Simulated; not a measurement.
# Filling a jellium sphere with rs = 5.87 bohr, 15 to 21 electrons, part 2 of 3

a radial solver, non-relativistic spin-polarised Kohn-Sham, LDA (Slater exchange, Perdew-Wang correlation), spherically averaged shells.

**5. 18 electrons**

Next run: add 1d down. Settings:

```ini
kind = jellium
xc = PW
rs = 5.87  # bohr
electrons = 18
background = 18  # e
configuration = 1s2 1p6 1d10
```

From the run's result record (rounded, not every field):

```text
{
  "status": "converged",
  "energy_total [hartree]": -1.16620413,
  "energy_kinetic [hartree]": 0.5732543,
  "energy_external [hartree]": -25.22382,
  "energy_hartree [hartree]": 12.61246,
  "energy_xc [hartree]": -1.764805,
  "energy_background [hartree]": 12.63671,
  "orbitals [level, occupation, hartree, mean radius in bohr]": [
    ["1s up", 1, -0.118841, 9.30123],
    ["1p up", 3, -0.103935, 11.1748],
    ["1d up", 5, -0.0856313, 12.3087],
    ["1s down", 1, -0.118841, 9.30123],
    ["1p down", 3, -0.103935, 11.1748],
    ["1d down", 5, -0.0856313, 12.3087]
  ],
  "r2_mean [bohr^2]": 144.2794,
  "mag [bohr magneton]": 0,
  "err": 7.9e-10,
  "spill_out [electrons]": 1.887649,
  "alpha [bohr^3]": 4383.937
}
```

Run time: 0.13 s. Hardware: 1 thread of Arm Neoverse N1, shared host; peak memory 0.23 GiB.

Next run: add 2s up. Changed: configuration = 1s2 1p6 1d(up 5, down 4) 2s(up 1, down 0).

Result:

```text
{
  "status": "converged",
  "energy_total [hartree]": -1.15970425,
  "energy_kinetic [hartree]": 0.5793129,
  "energy_external [hartree]": -25.21295,
  "energy_hartree [hartree]": 12.59519,
  "energy_xc [hartree]": -1.757968,
  "energy_background [hartree]": 12.63671,
  "orbitals [level, occupation, hartree, mean radius in bohr]": [
    ["1s up", 1, -0.120257, 9.56109],
    ["1p up", 3, -0.106158, 11.2749],
    ["1d up", 5, -0.0881911, 12.3261],
    ["2s up", 1, -0.0791341, 9.37439],
    ["1s down", 1, -0.115632, 10.157],
    ["1p down", 3, -0.103219, 11.4161],
    ["1d down", 4, -0.0857111, 12.3781]
  ],
  "r2_mean [bohr^2]": 144.5778,
  "mag [bohr magneton]": 2,
  "err": 5e-10,
  "spill_out [electrons]": 1.953618
}
```

Next run: add 2s down. Changed: configuration = 1s2 1p6 1d(up 5, down 4) 2s(up 0, down 1).

Result:

```text
{
  "status": "converged",
  "energy_total [hartree]": -1.15896384,
  "energy_kinetic [hartree]": 0.5795702,
  "energy_external [hartree]": -25.21245,
  "energy_hartree [hartree]": 12.59468,
  "energy_xc [hartree]": -1.757469,
  "energy_background [hartree]": 12.63671,
  "orbitals [level, occupation, hartree, mean radius in bohr]": [
    ["1s up", 1, -0.11724, 10.2138],
    ["1p up", 3, -0.104991, 11.417],
    ["1d up", 5, -0.0874933, 12.354],
    ["1s down", 1, -0.118894, 9.46398],
    ["1p down", 3, -0.104504, 11.2635],
    ["1d down", 4, -0.0864957, 12.3461],
    ["2s down", 1, -0.0783975, 9.44164]
  ],
  "r2_mean [bohr^2]": 144.5902,
  "mag [bohr magneton]": 0,
  "err": 4.5e-10,
  "spill_out [electrons]": 1.953526
}
```

The cation, at the same background. Changed: electrons = 17, configuration = 1s2 1p6 1d(up 4, down 5).

Result:

```text
{
  "status": "converged",
  "energy_total [hartree]": -1.0506041,
  "energy_kinetic [hartree]": 0.559781,
  "energy_external [hartree]": -24.08116,
  "energy_hartree [hartree]": 11.50912,
  "energy_xc [hartree]": -1.675054,
  "energy_background [hartree]": 12.63671,
  "orbitals [level, occupation, hartree, mean radius in bohr]": [
    ["1s up", 1, -0.180187, 9.18011],
    ["1p up", 3, -0.164882, 10.9693],
    ["1d up", 4, -0.145892, 12.0513],
    ["1s down", 1, -0.181589, 9.29378],
    ["1p down", 3, -0.166654, 10.9881],
    ["1d down", 5, -0.147733, 12.0362]
  ],
  "r2_mean [bohr^2]": 137.7254,
  "mag [bohr magneton]": -1,
  "err": 3.9e-10,
  "spill_out [electrons]": 1.410853
}
```

The anion, at the same background. Changed: electrons = 19, configuration = 1s2 1p6 1d10 2s(up 1, down 0).

Result:

```text
{
  "status": "converged",
  "energy_total [hartree]": -1.21620921,
  "energy_kinetic [hartree]": 0.5877109,
  "energy_external [hartree]": -26.31153,
  "energy_hartree [hartree]": 13.71418,
  "energy_xc [hartree]": -1.843276,
  "energy_background [hartree]": 12.63671,
  "orbitals [level, occupation, hartree, mean radius in bohr]": [
    ["1s up", 1, -0.059959, 9.54591],
    ["1p up", 3, -0.0458143, 11.4525],
    ["1d up", 5, -0.0283863, 12.6103],
    ["2s up", 1, -0.021289, 9.79044],
    ["1s down", 1, -0.0568179, 10.2655],
    ["1p down", 3, -0.0446402, 11.6065],
    ["1d down", 5, -0.0276878, 12.6405]
  ],
  "r2_mean [bohr^2]": 151.6637,
  "mag [bohr magneton]": 1,
  "err": 8.7e-10,
  "spill_out [electrons]": 2.548488
}
```

| candidate | configuration | above the lowest (eV) |
| --- | --- | --- |
| add 1d down | 1s2 1p6 1d10 | lowest |
| add 2s up | 1s2 1p6 1d(up 5, down 4) 2s(up 1, down 0) | 0.177 |
| add 2s down | 1s2 1p6 1d(up 5, down 4) 2s(up 0, down 1) | 0.197 |

Lowest: 1s2 1p6 1d10.

From the same record, its empty bound levels (hartree) and its density (bohr, e/bohr³):

```text
empty: [["2s up", -0.07829], ["1f up", -0.063949], ["2p up", -0.05012], ["2s down", -0.07829], ["1f down", -0.063949], ["2p down", -0.05012]]
r: [0.4805, 1.688, 2.895, 4.102, 5.31, 6.517, 7.724, 8.932, 10.14, 11.35, 12.55, 13.76, 14.97, 16.18, 17.38, 18.59, 19.8, 21.0, 22.21, 23.42]
n: [0.0005806, 0.0006094, 0.0006756, 0.0007855, 0.0009391, 0.001125, 0.001316, 0.001471, 0.00153, 0.001437, 0.001177, 0.0008135, 0.0004655, 0.000224, 9.583e-05, 3.739e-05, 1.374e-05, 4.889e-06, 1.676e-06, 5.653e-07]
```

**6. 19 electrons**

Next run: add 2s up. Settings:

```ini
kind = jellium
xc = PW
rs = 5.87  # bohr
electrons = 19
background = 19  # e
configuration = 1s2 1p6 1d10 2s(up 1, down 0)
```

From the run's result record (rounded, not every field):

```text
{
  "status": "converged",
  "energy_total [hartree]": -1.23565454,
  "energy_kinetic [hartree]": 0.6034533,
  "energy_external [hartree]": -27.60157,
  "energy_hartree [hartree]": 13.79351,
  "energy_xc [hartree]": -1.859361,
  "energy_background [hartree]": 13.82831,
  "orbitals [level, occupation, hartree, mean radius in bohr]": [
    ["1s up", 1, -0.119705, 9.59058],
    ["1p up", 3, -0.105701, 11.4348],
    ["1d up", 5, -0.0882331, 12.5167],
    ["2s up", 1, -0.0806057, 9.49077],
    ["1s down", 1, -0.116555, 10.3121],
    ["1p down", 3, -0.104515, 11.5885],
    ["1d down", 5, -0.0875303, 12.5483]
  ],
  "r2_mean [bohr^2]": 149.5594,
  "mag [bohr magneton]": 1,
  "err": 7.6e-10,
  "spill_out [electrons]": 2.003831
}
```

Wall time 0.15 s (1 thread of Arm Neoverse N1, shared host); peak memory 0.23 GiB.

Next run: add 1f up. Changed: configuration = 1s2 1p6 1d10 1f(up 1, down 0).

Result:

```text
{
  "status": "converged",
  "energy_total [hartree]": -1.22136025,
  "energy_kinetic [hartree]": 0.6158127,
  "energy_external [hartree]": -27.59408,
  "energy_hartree [hartree]": 13.79206,
  "energy_xc [hartree]": -1.86346,
  "energy_background [hartree]": 13.82831,
  "orbitals [level, occupation, hartree, mean radius in bohr]": [
    ["1s up", 1, -0.120536, 9.42034],
    ["1p up", 3, -0.106015, 11.3456],
    ["1d up", 5, -0.0882634, 12.4788],
    ["1f up", 1, -0.067172, 13.3795],
    ["1s down", 1, -0.119829, 9.22105],
    ["1p down", 3, -0.104689, 11.2632],
    ["1d down", 5, -0.0866708, 12.45]
  ],
  "r2_mean [bohr^2]": 149.7138,
  "mag [bohr magneton]": 1,
  "err": 6.9e-10,
  "spill_out [electrons]": 1.97798
}
```

The cation, at the same background. Changed: electrons = 18, configuration = 1s2 1p6 1d10.

Result:

```text
{
  "status": "converged",
  "energy_total [hartree]": -1.12545055,
  "energy_kinetic [hartree]": 0.5843688,
  "energy_external [hartree]": -26.42636,
  "energy_hartree [hartree]": 12.66402,
  "energy_xc [hartree]": -1.775791,
  "energy_background [hartree]": 13.82831,
  "orbitals [level, occupation, hartree, mean radius in bohr]": [
    ["1s up", 1, -0.180063, 9.32081],
    ["1p up", 3, -0.165226, 11.155],
    ["1d up", 5, -0.146868, 12.2382],
    ["1s down", 1, -0.180063, 9.32081],
    ["1p down", 3, -0.165226, 11.155],
    ["1d down", 5, -0.146868, 12.2382]
  ],
  "r2_mean [bohr^2]": 142.9031,
  "mag [bohr magneton]": 0,
  "err": 1.7e-09,
  "spill_out [electrons]": 1.471014
}
```

The anion, at the same background. Changed: electrons = 20, configuration = 1s2 1p6 1d10 2s2.

Result:

```text
{
  "status": "converged",
  "energy_total [hartree]": -1.28055982,
  "energy_kinetic [hartree]": 0.6115434,
  "energy_external [hartree]": -28.71772,
  "energy_hartree [hartree]": 14.92815,
  "energy_xc [hartree]": -1.930838,
  "energy_background [hartree]": 13.82831,
  "orbitals [level, occupation, hartree, mean radius in bohr]": [
    ["1s up", 1, -0.0594264, 10.5371],
    ["1p up", 3, -0.0478947, 11.8499],
    ["1d up", 5, -0.0316488, 12.8417],
    ["2s up", 1, -0.0173763, 10.0277],
    ["1s down", 1, -0.0594264, 10.5371],
    ["1p down", 3, -0.0478947, 11.8499],
    ["1d down", 5, -0.0316488, 12.8417],
    ["2s down", 1, -0.0173763, 10.0277]
  ],
  "r2_mean [bohr^2]": 157.1595,
  "mag [bohr magneton]": 0,
  "err": 4.6e-10,
  "spill_out [electrons]": 2.728045
}
```

| candidate | configuration | above the lowest (eV) |
| --- | --- | --- |
| add 2s up | 1s2 1p6 1d10 2s(up 1, down 0) | lowest |
| add 1f up | 1s2 1p6 1d10 1f(up 1, down 0) | 0.389 |

Lowest: 1s2 1p6 1d10 2s(up 1, down 0).

**7. N = 20**

Next run: add 2s down. Settings:

```ini
kind = jellium
xc = PW
rs = 5.87  # bohr
electrons = 20
background = 20  # e
configuration = 1s2 1p6 1d10 2s2
```

From the run's result record (rounded, not every field):

```text
{
  "status": "converged",
  "energy_total [hartree]": -1.2987241,
  "energy_kinetic [hartree]": 0.6280669,
  "energy_external [hartree]": -30.0553,
  "energy_hartree [hartree]": 15.01318,
  "energy_xc [hartree]": -1.947152,
  "energy_background [hartree]": 15.06248,
  "orbitals [level, occupation, hartree, mean radius in bohr]": [
    ["1s up", 1, -0.117985, 10.6007],
    ["1p up", 3, -0.106623, 11.8438],
    ["1d up", 5, -0.0903827, 12.7662],
    ["2s up", 1, -0.0750399, 9.68764],
    ["1s down", 1, -0.117985, 10.6007],
    ["1p down", 3, -0.106623, 11.8438],
    ["1d down", 5, -0.0903827, 12.7662],
    ["2s down", 1, -0.0750399, 9.68764]
  ],
  "r2_mean [bohr^2]": 154.9887,
  "mag [bohr magneton]": 0,
  "err": 2.2e-10,
  "spill_out [electrons]": 2.168087,
  "alpha [bohr^3]": 4940.192
}
```

Run time: 0.15 s. Hardware: 1 thread of Arm Neoverse N1, shared host; peak memory 0.23 GiB.

Next run: add 1f up. Changed: configuration = 1s2 1p6 1d10 2s(up 1, down 0) 1f(up 1, down 0).

Result:

```text
{
  "status": "converged",
  "energy_total [hartree]": -1.29369002,
  "energy_kinetic [hartree]": 0.6446899,
  "energy_external [hartree]": -30.06005,
  "energy_hartree [hartree]": 15.01869,
  "energy_xc [hartree]": -1.959498,
  "energy_background [hartree]": 15.06248,
  "orbitals [level, occupation, hartree, mean radius in bohr]": [
    ["1s up", 1, -0.121223, 9.68333],
    ["1p up", 3, -0.107496, 11.5912],
    ["1d up", 5, -0.0905006, 12.6779],
    ["2s up", 1, -0.0835048, 9.5487],
    ["1f up", 1, -0.0700738, 13.5428],
    ["1s down", 1, -0.117066, 10.3141],
    ["1p down", 3, -0.104999, 11.6911],
    ["1d down", 5, -0.0883032, 12.6901]
  ],
  "r2_mean [bohr^2]": 154.8108,
  "mag [bohr magneton]": 2,
  "err": 1.3e-09,
  "spill_out [electrons]": 2.080605
}
```

Next run: add 1f down. Changed: configuration = 1s2 1p6 1d10 2s(up 1, down 0) 1f(up 0, down 1).

Result:

```text
{
  "status": "converged",
  "energy_total [hartree]": -1.29312195,
  "energy_kinetic [hartree]": 0.6451191,
  "energy_external [hartree]": -30.05973,
  "energy_hartree [hartree]": 15.01838,
  "energy_xc [hartree]": -1.959364,
  "energy_background [hartree]": 15.06248,
  "orbitals [level, occupation, hartree, mean radius in bohr]": [
    ["1s up", 1, -0.1204, 9.52115],
    ["1p up", 3, -0.106207, 11.5249],
    ["1d up", 5, -0.0890083, 12.6554],
    ["2s up", 1, -0.0828949, 9.65315],
    ["1s down", 1, -0.118138, 10.4368],
    ["1p down", 3, -0.106381, 11.7451],
    ["1d down", 5, -0.0898505, 12.7083],
    ["1f down", 1, -0.0695251, 13.5437]
  ],
  "r2_mean [bohr^2]": 154.8174,
  "mag [bohr magneton]": 0,
  "err": 1.1e-09,
  "spill_out [electrons]": 2.079529
}
```

Next run: move 2s up to 1f up. Changed: configuration = 1s2 1p6 1d10 2s(up 0, down 1) 1f(up 1, down 0).

Result:

```text
{
  "status": "converged",
  "energy_total [hartree]": -1.29312195,
  "energy_kinetic [hartree]": 0.6451191,
  "energy_external [hartree]": -30.05973,
  "energy_hartree [hartree]": 15.01838,
  "energy_xc [hartree]": -1.959364,
  "energy_background [hartree]": 15.06248,
  "orbitals [level, occupation, hartree, mean radius in bohr]": [
    ["1s up", 1, -0.118138, 10.4368],
    ["1p up", 3, -0.106381, 11.7451],
    ["1d up", 5, -0.0898505, 12.7083],
    ["1f up", 1, -0.0695251, 13.5437],
    ["1s down", 1, -0.1204, 9.52115],
    ["1p down", 3, -0.106207, 11.5249],
    ["1d down", 5, -0.0890083, 12.6554],
    ["2s down", 1, -0.0828949, 9.65315]
  ],
  "r2_mean [bohr^2]": 154.8174,
  "mag [bohr magneton]": 0,
  "err": 1.1e-09,
  "spill_out [electrons]": 2.079529
}
```

Next run: move 2s down to 1f up: the same state as a run above.

Next run: move 2s down to 1f down: the same state as a run above.

The cation, at the same background. Changed: electrons = 19, configuration = 1s2 1p6 1d10 2s(up 0, down 1).

Result:

```text
{
  "status": "converged",
  "energy_total [hartree]": -1.19516101,
  "energy_kinetic [hartree]": 0.6151896,
  "energy_external [hartree]": -28.84964,
  "energy_hartree [hartree]": 13.84729,
  "energy_xc [hartree]": -1.870484,
  "energy_background [hartree]": 15.06248,
  "orbitals [level, occupation, hartree, mean radius in bohr]": [
    ["1s up", 1, -0.176678, 10.3409],
    ["1p up", 3, -0.164727, 11.5739],
    ["1d up", 5, -0.147716, 12.4876],
    ["1s down", 1, -0.179828, 9.62043],
    ["1p down", 3, -0.165918, 11.421],
    ["1d down", 5, -0.148421, 12.4553],
    ["2s down", 1, -0.14042, 9.30328]
  ],
  "r2_mean [bohr^2]": 148.1896,
  "mag [bohr magneton]": -1,
  "err": 6.1e-10,
  "spill_out [electrons]": 1.576206
}
```

The anion, at the same background. Changed: electrons = 21, configuration = 1s2 1p6 1d10 2s2 1f(up 1, down 0).

Result:

```text
{
  "status": "converged",
  "energy_total [hartree]": -1.34118713,
  "energy_kinetic [hartree]": 0.6521775,
  "energy_external [hartree]": -31.22078,
  "energy_hartree [hartree]": 16.19695,
  "energy_xc [hartree]": -2.032018,
  "energy_background [hartree]": 15.06248,
  "orbitals [level, occupation, hartree, mean radius in bohr]": [
    ["1s up", 1, -0.0615926, 10.6625],
    ["1p up", 3, -0.0503304, 11.9985],
    ["1d up", 5, -0.0344899, 12.9866],
    ["2s up", 1, -0.0206824, 10.0142],
    ["1f up", 1, -0.0150232, 13.8754],
    ["1s down", 1, -0.0605561, 10.5498],
    ["1p down", 3, -0.0490262, 11.9514],
    ["1d down", 5, -0.0330502, 12.9738],
    ["2s down", 1, -0.020123, 10.0698]
  ],
  "r2_mean [bohr^2]": 162.128,
  "mag [bohr magneton]": 1,
  "err": 5.6e-10,
  "spill_out [electrons]": 2.787719
}
```

| candidate | configuration | above the lowest (eV) |
| --- | --- | --- |
| add 2s down | 1s2 1p6 1d10 2s2 | lowest |
| add 1f up | 1s2 1p6 1d10 2s(up 1, down 0) 1f(up 1, down 0) | 0.137 |
| add 1f down | 1s2 1p6 1d10 2s(up 1, down 0) 1f(up 0, down 1) | 0.152 |
| move 2s up to 1f up | 1s2 1p6 1d10 2s(up 0, down 1) 1f(up 1, down 0) | 0.152 |
| move 2s down to 1f up | 1s2 1p6 1d10 2s(up 1, down 0) 1f(up 1, down 0) | 0.137 |
| move 2s down to 1f down | 1s2 1p6 1d10 2s(up 1, down 0) 1f(up 0, down 1) | 0.152 |

Kept: 1s2 1p6 1d10 2s2.

(Continued in part 3 of 3.)
